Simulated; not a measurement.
# B3WC2: one candidate of a structure search, part 2 of 3

The task: take a trial cell of B3WC2 to zero force and stress.

DFT PBE, scalar-relativistic, plane waves, PAW. Earlier steps stand in the parts before.

### Step 3. Coarse relaxation

The input, input.yaml:

```yaml
crystal:
  lattice:
    - [5.00445278, 0.0, 0.0]
    - [-2.50222639, 4.33398324, 0.0]
    - [0.0, 0.0, 2.77964711]
  atoms:
    - { symbol: B, position: [0.5, 0.0, 0.5] }
    - { symbol: B, position: [0.5, 0.5, 0.5] }
    - { symbol: B, position: [0.0, 0.5, 0.5] }
    - { symbol: W, position: [0.0, 0.0, 0.0] }
    - { symbol: C, position: [0.33333333, 0.66666667, 0.0] }
    - { symbol: C, position: [0.66666667, 0.33333333, 0.0] }
basis:
  ecutwfc: 420
kpoints:
  mp_grid: { grid: [6, 6, 6] }
hamiltonian:
  xc: pbe
scf:
  occupations: { method: gaussian, width: 0.1 }
  lower_state_search: "off"
output:
  forces: true
  stress: true
  eigenvalues: true
relax:
  adjacent_minimum: "off"
  f_tol: 0.04
  max_steps: 70
  cell: { stress_tol: 0.4 }
```

Run with:

```sh
dft run input.yaml --threads 1 --pin off --max-ram 2048MiB --backend cpu --events-out ev --progress --plain --runs-dir out
```

Log:

```text
Warning: RAYON_NUM_THREADS=1 ignored (pool sized by the plan → 1); use --threads N
Engine: dft, aarch64-unknown-linux-gnu
Pseudopotentials: kind: paw
Pseudopotential: B, paw, valence charge 3, recommended cutoff 420 eV (normal), B.paw
Pseudopotential: W, paw, valence charge 14, recommended cutoff 420 eV (normal), W.paw
Pseudopotential: C, paw, valence charge 4, recommended cutoff 420 eV (normal), C.paw
Functional definition: PBE
  parameter kappa = 0.804
  parameter beta = 0.06672455060314922
  exchange = pbe_x(kappa = kappa, mu = beta*pi^2/3)
  correlation = pbe_c(beta = beta)
Crystal: 6 atoms, lattice volume = 60.288 Å³
Basis set: ecut = 420 eV, 1203 PW (Γ), exchange–correlation on 72×72×40 points (8 copies of the dense FFT grid, shifted against one another)
Bands: 22, of which v1, the nominal top of the filled ones, is band 16 counted from 1 (15 counted from 0)
Symmetry: 24 space group operations
Space group: P6/mmm (ITA 191), of the structure as read, at distance tolerance 3.9e-5 Å
k-points: 28 of 216
Non-local potential: B, projectors of the file, l = 0: 2, l = 1: 2, l = 2: 1
Non-local potential: W, projectors of the file, l = 0: 3, l = 1: 2, l = 2: 2, l = 3: 1
Non-local potential: C, projectors of the file, l = 0: 2, l = 1: 2, l = 2: 1
PAW form: soft (Blöchl's): semilocal exchange-correlation on the pseudo side does not see the compensation charge
PAW one-centre angular grid: B, 110 points (default); XC on 64 Gauss nodes
PAW one-centre angular grid: W, 590 points (default); XC on 64 Gauss nodes
PAW one-centre angular grid: C, 110 points (default); XC on 64 Gauss nodes
Initial density: superposition of atomic densities (neutral atoms: chi_scale 0, normalization atom), corrected by the library's trained network
Initial wavefunctions: pseudopotential atomic-orbital guess
Functional: x = pbe(κ = 0.804, μ = 0.2195149727645171), c = pbe(β = 0.06672455060314922)
SCF iter   1: F=—  HF=-11341.735812 eV  |F-HF|=—  |Δ(HF+E_count)|=         —  Δρ=5.32e-3  dr2=8.17e-3  ethr=1.77e-3  ⟨swp⟩=4.6  Hψ=2765  notcnv=0
preconditioner: auto → none  [metal: Δε(μ)=0.004 eV  Ē_g=7.668 eV  σ=0.100 eV  W_gap=0.02  n_scr=8 (ndim 8)  ℏωp=22.9 eV  f_vac=0.000  D(μ)=5.41/eV (n_scr^D=68)  sad-step TF]
SCF iter   2: F=—  HF=-11341.735499 eV  |F-HF|=—  |Δ(HF+E_count)|=   3.13e-4  Δρ=3.09e-3  dr2=3.55e-3  ethr=2.64e-5  ⟨swp⟩=1.2  Hψ=860  notcnv=0
SCF iter   3: F=—  HF=-11341.735159 eV  |F-HF|=—  |Δ(HF+E_count)|=   3.40e-4  Δρ=1.90e-4  dr2=7.28e-6  ethr=1.15e-5  ⟨swp⟩=2.5  Hψ=898  notcnv=0
SCF iter   4: F=—  HF=-11341.735175 eV  |F-HF|=—  |Δ(HF+E_count)|=   1.63e-5  Δρ=4.87e-5  dr2=1.37e-6  ethr=2.35e-8  ⟨swp⟩=2.8  Hψ=993  notcnv=0
iter 5 did not close the SCF: its close was put off for the readings that it lacked (scf_convergence_deferred on its scf_iter line)
SCF iter   5: F=-11341.735175 eV  HF=-11341.735175 eV  |F-HF|=3.64e-8  |Δ(HF+E_count)|=   1.62e-7  Δρ=9.90e-6  dr2=5.43e-8  ethr=4.43e-9  ⟨swp⟩=1.5  Hψ=600  notcnv=0
SCF iter   6: F=-11341.735175 eV  HF=-11341.735175 eV  |F-HF|=5.09e-10  |Δ(HF+E_count)|=   1.56e-8  Δρ=1.88e-6  dr2=1.37e-9  ethr=1.75e-10  ⟨swp⟩=5.0  Hψ=2356  notcnv=0
SCF 1 converged in 6 iterations: F = -11341.735175 eV  dr2 = 1.37e-9
relax step   1: F+E_penalty+E_count = -11341.73517520 eV  Δ(F+E_penalty+E_count) = +0.000e0 eV  max|allowed force component| = 2.868e-16 eV/Å  Δτ_max = 0.0000 Å  P = -44.175 GPa  Ω = 60.288 Å³  (6 SCF iters, dr2 threshold 1.00e-7 eV, accepted)
Crystal: 6 atoms, lattice volume = 52.880 Å³
Basis set: ecut = 420 eV, 1023 PW (Γ), exchange–correlation on 72×72×40 points (8 copies of the dense FFT grid, shifted against one another)
Initial density: handed on by an earlier stage of this run
Initial wavefunctions: those handed on with the density
iter 1 solved again at ethr=9.38e-4 eV; its pass at ethr=3.10e-3 eV (dr2=2.91e-1 eV) is discarded
SCF iter   1: F=—  HF=-11343.660963 eV  |F-HF|=—  |Δ(HF+E_count)|=         —  Δρ=1.70e-2  dr2=2.93e-1  ethr=9.38e-4  ⟨swp⟩=1.0  Hψ=3579  notcnv=0
preconditioner: auto → none  [metal: Δε(μ)=0.013 eV  Ē_g=8.719 eV  σ=0.100 eV  W_gap=0.08  n_scr=8 (ndim 8)  ℏωp=24.5 eV  f_vac=0.000  D(μ)=4.61/eV (n_scr^D=56)]
SCF iter   2: F=—  HF=-11343.620242 eV  |F-HF|=—  |Δ(HF+E_count)|=   4.07e-2  Δρ=5.17e-3  dr2=3.23e-2  ethr=9.38e-4  ⟨swp⟩=1.9  Hψ=719  notcnv=0
SCF iter   3: F=—  HF=-11343.616084 eV  |F-HF|=—  |Δ(HF+E_count)|=   4.16e-3  Δρ=1.17e-3  dr2=5.52e-4  ethr=1.04e-4  ⟨swp⟩=1.1  Hψ=620  notcnv=0
SCF iter   4: F=—  HF=-11343.616025 eV  |F-HF|=—  |Δ(HF+E_count)|=   5.86e-5  Δρ=3.86e-4  dr2=2.87e-5  ethr=1.78e-6  ⟨swp⟩=2.0  Hψ=907  notcnv=0
SCF iter   5: F=—  HF=-11343.616035 eV  |F-HF|=—  |Δ(HF+E_count)|=   1.05e-5  Δρ=6.73e-5  dr2=4.48e-6  ethr=9.24e-8  ⟨swp⟩=2.7  Hψ=1026  notcnv=0
SCF iter   6: F=-11343.616035 eV  HF=-11343.616035 eV  |F-HF|=4.01e-8  |Δ(HF+E_count)|=   3.81e-7  Δρ=1.74e-5  dr2=1.01e-7  ethr=1.94e-9  ⟨swp⟩=4.7  Hψ=2619  notcnv=0
SCF 2 converged in 6 iterations: F = -11343.616035 eV  dr2 = 1.01e-7
relax step   2: F+E_penalty+E_count = -11343.61603502 eV  Δ(F+E_penalty+E_count) = -1.881e0 eV  max|allowed force component| = 3.762e-16 eV/Å  Δτ_max = 0.0000 Å  P = -33.453 GPa  Ω = 52.880 Å³  energy of the carried Pulay correction = +1.068e-2 eV  (6 SCF iters, dr2 threshold 6.00e-7 eV, accepted)
Crystal: 6 atoms, lattice volume = 46.491 Å³
Basis set: ecut = 420 eV, 927 PW (Γ), exchange–correlation on 72×72×40 points (8 copies of the dense FFT grid, shifted against one another)
iter 1 solved again at ethr=7.20e-4 eV; its pass at ethr=3.10e-3 eV (dr2=2.23e-1 eV) is discarded
SCF iter   1: F=—  HF=-11344.718444 eV  |F-HF|=—  |Δ(HF+E_count)|=         —  Δρ=1.70e-2  dr2=2.25e-1  ethr=7.20e-4  ⟨swp⟩=1.0  Hψ=3646  notcnv=0
preconditioner: auto → none  [metal: Δε(μ)=0.013 eV  Ē_g=9.805 eV  σ=0.100 eV  W_gap=0.07  n_scr=8 (ndim 8)  ℏωp=26.1 eV  f_vac=0.000  D(μ)=5.18/eV (n_scr^D=68)]
SCF iter   2: F=—  HF=-11344.684460 eV  |F-HF|=—  |Δ(HF+E_count)|=   3.40e-2  Δρ=5.85e-3  dr2=3.21e-2  ethr=7.20e-4  ⟨swp⟩=1.8  Hψ=666  notcnv=0
SCF iter   3: F=—  HF=-11344.679416 eV  |F-HF|=—  |Δ(HF+E_count)|=   5.04e-3  Δρ=1.12e-3  dr2=6.13e-4  ethr=1.03e-4  ⟨swp⟩=1.4  Hψ=638  notcnv=0
SCF iter   4: F=—  HF=-11344.679332 eV  |F-HF|=—  |Δ(HF+E_count)|=   8.36e-5  Δρ=2.50e-4  dr2=1.07e-5  ethr=1.98e-6  ⟨swp⟩=2.0  Hψ=863  notcnv=0
SCF iter   5: F=—  HF=-11344.679339 eV  |F-HF|=—  |Δ(HF+E_count)|=   6.67e-6  Δρ=4.03e-5  dr2=3.33e-7  ethr=3.45e-8  ⟨swp⟩=2.5  Hψ=973  notcnv=0
SCF iter   6: F=-11344.679339 eV  HF=-11344.679339 eV  |F-HF|=1.61e-9  |Δ(HF+E_count)|=   5.27e-8  Δρ=6.77e-6  dr2=7.37e-9  ethr=1.08e-9  ⟨swp⟩=3.1  Hψ=2560  notcnv=0
SCF 3 converged in 6 iterations: F = -11344.679339 eV  dr2 = 7.37e-9
relax step   3: F+E_penalty+E_count = -11344.67933874 eV  Δ(F+E_penalty+E_count) = -1.063e0 eV  max|allowed force component| = 1.449e-16 eV/Å  Δτ_max = 0.0000 Å  P = -12.007 GPa  Ω = 46.491 Å³  energy of the carried Pulay correction = +2.111e-2 eV  (6 SCF iters, dr2 threshold 6.00e-7 eV, accepted)
Crystal: 6 atoms, lattice volume = 42.557 Å³
Basis set: ecut = 420 eV, 843 PW (Γ), exchange–correlation on 72×72×40 points (8 copies of the dense FFT grid, shifted against one another)
iter 1 solved again at ethr=1.32e-4 eV; its pass at ethr=3.10e-3 eV (dr2=4.09e-2 eV) is discarded
SCF iter   1: F=—  HF=-11344.816920 eV  |F-HF|=—  |Δ(HF+E_count)|=         —  Δρ=1.06e-2  dr2=3.86e-2  ethr=1.32e-4  ⟨swp⟩=1.1  Hψ=4013  notcnv=0
preconditioner: auto → none  [metal: Δε(μ)=0.088 eV  Ē_g=10.657 eV  σ=0.100 eV  W_gap=0.45  n_scr=8 (ndim 8)  ℏωp=27.3 eV  f_vac=0.000  D(μ)=1.39/eV (n_scr^D=8)]
SCF iter   2: F=—  HF=-11344.811362 eV  |F-HF|=—  |Δ(HF+E_count)|=   5.56e-3  Δρ=4.96e-3  dr2=7.84e-3  ethr=1.25e-4  ⟨swp⟩=1.0  Hψ=616  notcnv=0
SCF iter   3: F=—  HF=-11344.810189 eV  |F-HF|=—  |Δ(HF+E_count)|=   1.17e-3  Δρ=3.34e-4  dr2=2.90e-5  ethr=2.53e-5  ⟨swp⟩=1.5  Hψ=635  notcnv=0
SCF iter   4: F=—  HF=-11344.810192 eV  |F-HF|=—  |Δ(HF+E_count)|=   3.54e-6  Δρ=9.43e-5  dr2=2.52e-6  ethr=9.34e-8  ⟨swp⟩=2.0  Hψ=933  notcnv=0
iter 5 did not close the SCF: its close was put off for the readings that it lacked (scf_convergence_deferred on its scf_iter line)
SCF iter   5: F=-11344.810192 eV  HF=-11344.810192 eV  |F-HF|=3.16e-9  |Δ(HF+E_count)|=   1.10e-7  Δρ=1.13e-5  dr2=1.95e-8  ethr=8.12e-9  ⟨swp⟩=2.0  Hψ=886  notcnv=0
SCF iter   6: F=-11344.810192 eV  HF=-11344.810192 eV  |F-HF|=1.56e-10  |Δ(HF+E_count)|=   7.57e-9  Δρ=1.32e-6  dr2=1.72e-10  ethr=6.30e-11  ⟨swp⟩=1.8  Hψ=2023  notcnv=0
SCF 4 converged in 6 iterations: F = -11344.810192 eV  dr2 = 1.72e-10
relax step   4: F+E_penalty+E_count = -11344.81019224 eV  Δ(F+E_penalty+E_count) = -1.309e-1 eV  max|allowed force component| = 3.223e-16 eV/Å  Δτ_max = 0.0000 Å  P = +6.998 GPa  Ω = 42.557 Å³  energy of the carried Pulay correction = +2.825e-2 eV  (6 SCF iters, dr2 threshold 6.00e-7 eV, accepted)
Crystal: 6 atoms, lattice volume = 43.795 Å³
Basis set: ecut = 420 eV, 903 PW (Γ), exchange–correlation on 72×72×40 points (8 copies of the dense FFT grid, shifted against one another)
iter 1 solved again at ethr=3.00e-5 eV; its pass at ethr=3.10e-3 eV (dr2=9.31e-3 eV) is discarded
SCF iter   1: F=—  HF=-11344.871974 eV  |F-HF|=—  |Δ(HF+E_count)|=         —  Δρ=4.81e-3  dr2=9.67e-3  ethr=3.00e-5  ⟨swp⟩=1.4  Hψ=3563  notcnv=0
preconditioner: auto → none  [metal: Δε(μ)=0.058 eV  Ē_g=10.350 eV  σ=0.100 eV  W_gap=0.32  n_scr=8 (ndim 8)  ℏωp=26.9 eV  f_vac=0.000  D(μ)=2.83/eV (n_scr^D=32)]
SCF iter   2: F=—  HF=-11344.870184 eV  |F-HF|=—  |Δ(HF+E_count)|=   1.79e-3  Δρ=2.17e-3  dr2=1.65e-3  ethr=3.00e-5  ⟨swp⟩=1.2  Hψ=646  notcnv=0
SCF iter   3: F=—  HF=-11344.869906 eV  |F-HF|=—  |Δ(HF+E_count)|=   2.78e-4  Δρ=3.15e-4  dr2=3.43e-5  ethr=5.31e-6  ⟨swp⟩=1.6  Hψ=639  notcnv=0
SCF iter   4: F=—  HF=-11344.869906 eV  |F-HF|=—  |Δ(HF+E_count)|=   4.61e-7  Δρ=6.09e-5  dr2=9.06e-7  ethr=1.11e-7  ⟨swp⟩=2.0  Hψ=905  notcnv=0
iter 5 did not close the SCF: its close was put off for the readings that it lacked (scf_convergence_deferred on its scf_iter line)
SCF iter   5: F=-11344.869906 eV  HF=-11344.869906 eV  |F-HF|=4.05e-9  |Δ(HF+E_count)|=   3.10e-8  Δρ=1.20e-5  dr2=2.19e-8  ethr=2.92e-9  ⟨swp⟩=2.4  Hψ=926  notcnv=0
SCF iter   6: F=-11344.869906 eV  HF=-11344.869906 eV  |F-HF|=6.55e-11  |Δ(HF+E_count)|=   6.64e-9  Δρ=1.17e-6  dr2=2.69e-10  ethr=7.05e-11  ⟨swp⟩=1.6  Hψ=1901  notcnv=0
SCF 5 converged in 6 iterations: F = -11344.869906 eV  dr2 = 2.69e-10
relax step   5: F+E_penalty+E_count = -11344.86990648 eV  Δ(F+E_penalty+E_count) = -5.971e-2 eV  max|allowed force component| = 7.864e-17 eV/Å  Δτ_max = 0.0000 Å  P = +0.279 GPa  Ω = 43.795 Å³  energy of the carried Pulay correction = +2.594e-2 eV  (6 SCF iters, dr2 threshold 6.00e-7 eV, accepted)
Crystal: 6 atoms, lattice volume = 43.856 Å³
iter 1 solved again at ethr=6.39e-8 eV; its pass at ethr=3.10e-3 eV (dr2=1.98e-5 eV) is discarded
SCF iter   1: F=—  HF=-11344.870067 eV  |F-HF|=—  |Δ(HF+E_count)|=         —  Δρ=2.99e-4  dr2=2.14e-5  ethr=6.39e-8  ⟨swp⟩=2.6  Hψ=3302  notcnv=0
preconditioner: auto → none  [metal: Δε(μ)=0.035 eV  Ē_g=10.343 eV  σ=0.100 eV  W_gap=0.19  n_scr=8 (ndim 8)  ℏωp=26.9 eV  f_vac=0.000  D(μ)=2.92/eV (n_scr^D=32)]
SCF iter   2: F=—  HF=-11344.870064 eV  |F-HF|=—  |Δ(HF+E_count)|=   3.41e-6  Δρ=1.34e-4  dr2=3.05e-6  ethr=6.39e-8  ⟨swp⟩=2.2  Hψ=887  notcnv=0
iter 3 did not close the SCF: its close was put off for the readings that it lacked (scf_convergence_deferred on its scf_iter line)
SCF iter   3: F=-11344.870063 eV  HF=-11344.870063 eV  |F-HF|=2.49e-8  |Δ(HF+E_count)|=   4.22e-7  Δρ=2.18e-5  dr2=8.99e-8  ethr=9.83e-9  ⟨swp⟩=1.2  Hψ=622  notcnv=0
iter 4 did not close the SCF: its close was put off for the readings that it lacked (scf_convergence_deferred on its scf_iter line)
SCF iter   4: F=-11344.870063 eV  HF=-11344.870063 eV  |F-HF|=2.75e-10  |Δ(HF+E_count)|=   2.51e-9  Δρ=2.57e-6  dr2=1.29e-9  ethr=2.90e-10  ⟨swp⟩=2.4  Hψ=974  notcnv=0
iter 5 did not close the SCF: its close was put off for the readings that it lacked (scf_convergence_deferred on its scf_iter line)
SCF iter   5: F=-11344.870063 eV  HF=-11344.870063 eV  |F-HF|=1.82e-12  |Δ(HF+E_count)|=  5.46e-12  Δρ=5.30e-7  dr2=4.61e-11  ethr=4.17e-12  ⟨swp⟩=2.5  Hψ=987  notcnv=0
SCF iter   6: F=-11344.870063 eV  HF=-11344.870063 eV  |F-HF|=3.64e-12  |Δ(HF+E_count)|=  1.09e-11  Δρ=4.86e-8  dr2=3.47e-13  ethr=1.00e-12  ⟨swp⟩=1.0  Hψ=1344  notcnv=0
SCF 6 converged in 6 iterations: F = -11344.870063 eV  dr2 = 3.47e-13
relax step   6: F+E_penalty+E_count = -11344.87006334 eV  Δ(F+E_penalty+E_count) = -1.569e-4 eV  max|allowed force component| = 6.939e-17 eV/Å  Δτ_max = 0.0000 Å  P = +0.015 GPa  Ω = 43.856 Å³  energy of the carried Pulay correction = +2.582e-2 eV  (6 SCF iters, dr2 threshold 6.00e-7 eV, accepted)
Basis set: ecut = 420 eV, 903 PW (Γ), exchange–correlation on 60×60×36 points (8 copies of the dense FFT grid, shifted against one another)
Initial wavefunctions: pseudopotential atomic-orbital guess (no wavefunctions were taken with the density)
iter 1 solved again at ethr=9.39e-8 eV; its pass at ethr=3.10e-3 eV (dr2=2.91e-5 eV) is discarded
SCF iter   1: F=—  HF=-11344.860170 eV  |F-HF|=—  |Δ(HF+E_count)|=         —  Δρ=5.68e-4  dr2=1.91e-5  ethr=9.39e-8  ⟨swp⟩=3.0  Hψ=4361  notcnv=0
preconditioner: auto → none  [metal: Δε(μ)=0.035 eV  Ē_g=10.343 eV  σ=0.100 eV  W_gap=0.19  n_scr=8 (ndim 8)  ℏωp=26.9 eV  f_vac=0.000  D(μ)=2.91/eV (n_scr^D=32)]
SCF iter   2: F=—  HF=-11344.860223 eV  |F-HF|=—  |Δ(HF+E_count)|=   5.35e-5  Δρ=2.83e-4  dr2=4.03e-6  ethr=6.18e-8  ⟨swp⟩=2.0  Hψ=926  notcnv=0
SCF iter   3: F=—  HF=-11344.860230 eV  |F-HF|=—  |Δ(HF+E_count)|=   6.81e-6  Δρ=2.20e-5  dr2=5.09e-8  ethr=1.30e-8  ⟨swp⟩=2.2  Hψ=983  notcnv=0
SCF iter   4: F=—  HF=-11344.860233 eV  |F-HF|=—  |Δ(HF+E_count)|=   2.44e-6  Δρ=3.46e-6  dr2=3.11e-9  ethr=1.64e-10  ⟨swp⟩=2.0  Hψ=924  notcnv=0
iter 5 did not close the SCF: its close was put off for the readings that it lacked (scf_convergence_deferred on its scf_iter line)
SCF iter   5: F=-11344.860233 eV  HF=-11344.860233 eV  |F-HF|=4.55e-11  |Δ(HF+E_count)|=  4.37e-11  Δρ=5.94e-7  dr2=8.67e-11  ethr=1.00e-11  ⟨swp⟩=2.0  Hψ=909  notcnv=0
SCF iter   6: F=-11344.860233 eV  HF=-11344.860233 eV  |F-HF|=7.28e-12  |Δ(HF+E_count)|=  1.46e-11  Δρ=1.07e-7  dr2=4.36e-12  ethr=1.00e-12  ⟨swp⟩=2.0  Hψ=1761  notcnv=0
SCF 7 converged in 6 iterations: F = -11344.860233 eV  dr2 = 4.36e-12
relax step   7: F+E_penalty+E_count = -11344.86023256 eV  Δ(F+E_penalty+E_count) = +9.831e-3 eV  max|allowed force component| = 8.018e-17 eV/Å  Δτ_max = 0.0000 Å  P = -0.242 GPa  Ω = 43.856 Å³  stress off target by 3.79e-1 GPa  SCF on the basis re-selected at this cell (its energy is not comparable with the rows above)  (6 SCF iters)
basis re-selected at this cell: Δ(F+E_penalty+E_count) = +9.831e-3 eV, ΔP = -0.257 GPa vs the last step (what re-selecting the basis moved, of the pressure what is left beyond the Pulay correction that the steps carried, after the strain that the cell walked since its last selection, with what the two solves' SCF thresholds leave and, on support functions, any second-order correction that the steps lacked; it is no measure of the basis error at this ecutwfc). The dense FFT grid was sized anew with the basis: this SCF ran on 30×30×18 points, the steps before it on 36×36×20, so part of this shift can come from that change (see relax.cell in the input reference). This SCF's stress stands 3.79e-1 GPa from its target on what of the cell is left free (relax.cell.stress_tol is 4.00e-1 GPa) and its largest allowed force component is 8.02e-17 eV/Å (relax.f_tol is 4.00e-2 eV/Å): within both
SCF converged after 6 iterations
Free energy (F): -11344.860233 eV
Harris-Foulkes:  -11344.860233 eV  (|F-HF|=7.28e-12)
Internal energy: -11344.845656 eV  (E = F + TS)
E sigma→0 (E₀):  -11344.852944 eV
Entropy (-TS):   -0.014577 eV (-2.429 meV/atom)
Fermi energy:    18.655392 eV
--- Per-component energies (eV) ---
  E_band       = 8.695775
  E_kinetic    = 776.055942
  E_local      = -829.606521  (includes V_loc(G=0)·N_el)
  E_nonlocal   = 88.749787
  E_hartree    = 296.726543
  E_xc         = -461.034243
  E_vxc        = -474.918010  (∫ρ·V_xc dr)
  E_paw        = -8995.356399  (= ΣΔE_a)
  E_vpaw       = -145.038398  (= ΣTr[D̂ρ^β])
  E_aug_tail   = -0.000063  (compensation charges beyond the density's cutoff)
  E_ewald      = -2220.380701
  E_smearing   = -0.014577  (= −TS)
  E_closure    = 0.000000  (closes the sum)
  Σ components = -11344.860233   (vs F -11344.860233, Δ=0.00e0)
--- Forces (eV/Å), atoms counted from 1 ---
  atom   1  B      0.00000000     0.00000000     0.00000000
  atom   2  B      0.00000000     0.00000000     0.00000000
  atom   3  B      0.00000000    -0.00000000     0.00000000
  atom   4  W      0.00000000    -0.00000000     0.00000000
  atom   5  C     -0.00000000    -0.00000000     0.00000000
  atom   6  C      0.00000000     0.00000000    -0.00000000
  max |Σ_I F_I| component: 1.85e-17 eV/Å
--- Stress (GPa, compression-positive) ---
       -0.173414      -0.000000      -0.000000
       -0.000000      -0.173414      -0.000000
       -0.000000      -0.000000      -0.379140
  P = ⅓ Tr σ = -0.2420 GPa (-2.420 kbar)
--- Band table (eV; the first three rows and the last of 28) ---
  k-point 0: bands = ["-56.6066", "-21.0617", "-21.0617", "-20.1333", "-0.9697", "3.9771", "7.3366", "7.3366", "11.0124", "11.0124", "12.4552", "12.6153", "17.7706", "19.5083", "19.5083", "19.8600", "20.4289", "20.4289", "21.0017", "21.0017", "21.8713", "21.8713"]
  k-point 1: bands = ["-56.5865", "-21.0272", "-21.0272", "-20.4287", "-0.4939", "4.4374", "7.6776", "7.6776", "10.0190", "11.1129", "11.1129", "14.4951", "15.1111", "17.7173", "17.7173", "19.5968", "19.5968", "20.1873", "20.5167", "20.5167", "22.9204", "22.9204"]
  k-point 2: bands = ["-56.5461", "-20.9883", "-20.9574", "-20.9574", "0.8631", "5.7938", "6.5914", "8.5427", "8.5427", "11.1525", "11.1525", "11.4160", "16.5790", "16.5790", "16.6170", "16.6170", "18.3116", "20.6923", "20.6923", "20.9644", "23.5132", "23.5132"]
  k-point 27: bands = ["-56.5256", "-21.2527", "-20.9338", "-20.9338", "4.6068", "4.6068", "5.2864", "5.2864", "8.7813", "11.5469", "13.0625", "13.0625", "14.1605", "14.1605", "18.5418", "19.0913", "19.0913", "19.8284", "20.7412", "21.0082", "21.0082", "22.8720"]
--- Relaxed structure (6 steps of the walk, 6 accepted, 1 SCFs on fresh bases) ---
  F+E_penalty+E_count = -11344.86023256 eV   max|allowed force component| = 8.018e-17 eV/Å   (the final SCF, on the basis selected at the relaxed cell)
  cell:  # Å, volume = 43.8562 Å³
    - [4.355200235134695, 9.934509095018401e-34, 1.5671944544617934e-17]
    - [-2.1776001175673474, 3.7717140421946067, -7.835972272308967e-18]
    - [8.704743010706048e-18, 9.101809213715544e-35, 2.669832423553937]
  atoms:
    - { symbol: B, position: [0.5, 4.379753505863452e-34, 0.5000000000000001] }
    - { symbol: B, position: [0.5, 0.5, 0.5000000000000001] }
    - { symbol: B, position: [-9.99350493747945e-19, 0.5, 0.5000000000000001] }
    - { symbol: W, position: [-1.4119497428438483e-34, -1.6934223965774675e-34, -1.2028967143502886e-36] }
    - { symbol: C, position: [0.33333333333333337, 0.6666666666666667, 4.167546938971166e-34] }
    - { symbol: C, position: [0.6666666666666667, 0.33333333333333337, -1.1555579666323415e-33] }
```

Wall time 17 s (1 thread of Arm Neoverse V1, shared host); peak memory 0.35 GiB.

Relaxation path:

| step | E - E(step 1) (eV/cell) | largest force component (eV/Å) | pressure (GPa) | volume (Å³) |
| --- | --- | --- | --- | --- |
| 1 | 0.0000 | 0.0000 | -44.18 | 60.29 |
| 2 | -1.8809 | 0.0000 | -33.45 | 52.88 |
| 3 | -2.9442 | 0.0000 | -12.01 | 46.49 |
| 4 | -3.0750 | 0.0000 | 7.00 | 42.56 |
| 5 | -3.1347 | 0.0000 | 0.28 | 43.79 |
| 6 | -3.1349 | 0.0000 | 0.01 | 43.86 |
| 7 | -3.1251 | 0.0000 | -0.24 | 43.86 |

Step 1 is the start. Step 7 repeats the geometry before it on a plane-wave basis chosen anew for that cell, so its energy need not be comparable with the rows above.

|  | before | after | change |
| --- | --- | --- | --- |
| a (Å) | 5.004 | 4.355 | -13.0 % |
| b (Å) | 5.004 | 4.355 | -13.0 % |
| c (Å) | 2.780 | 2.670 | -4.0 % |
| volume (Å³/atom) | 10.05 | 7.31 | -27.3 % |
| shortest distance (Å) | 2.005 | 1.834 | -8.5 % |
| space group (0.01 Å) | P6/mmm | P6/mmm | same |

Forces and stress were held to the start's 24 operations: a distortion of lower symmetry was not tested.

(Continued in part 3 of 3.)
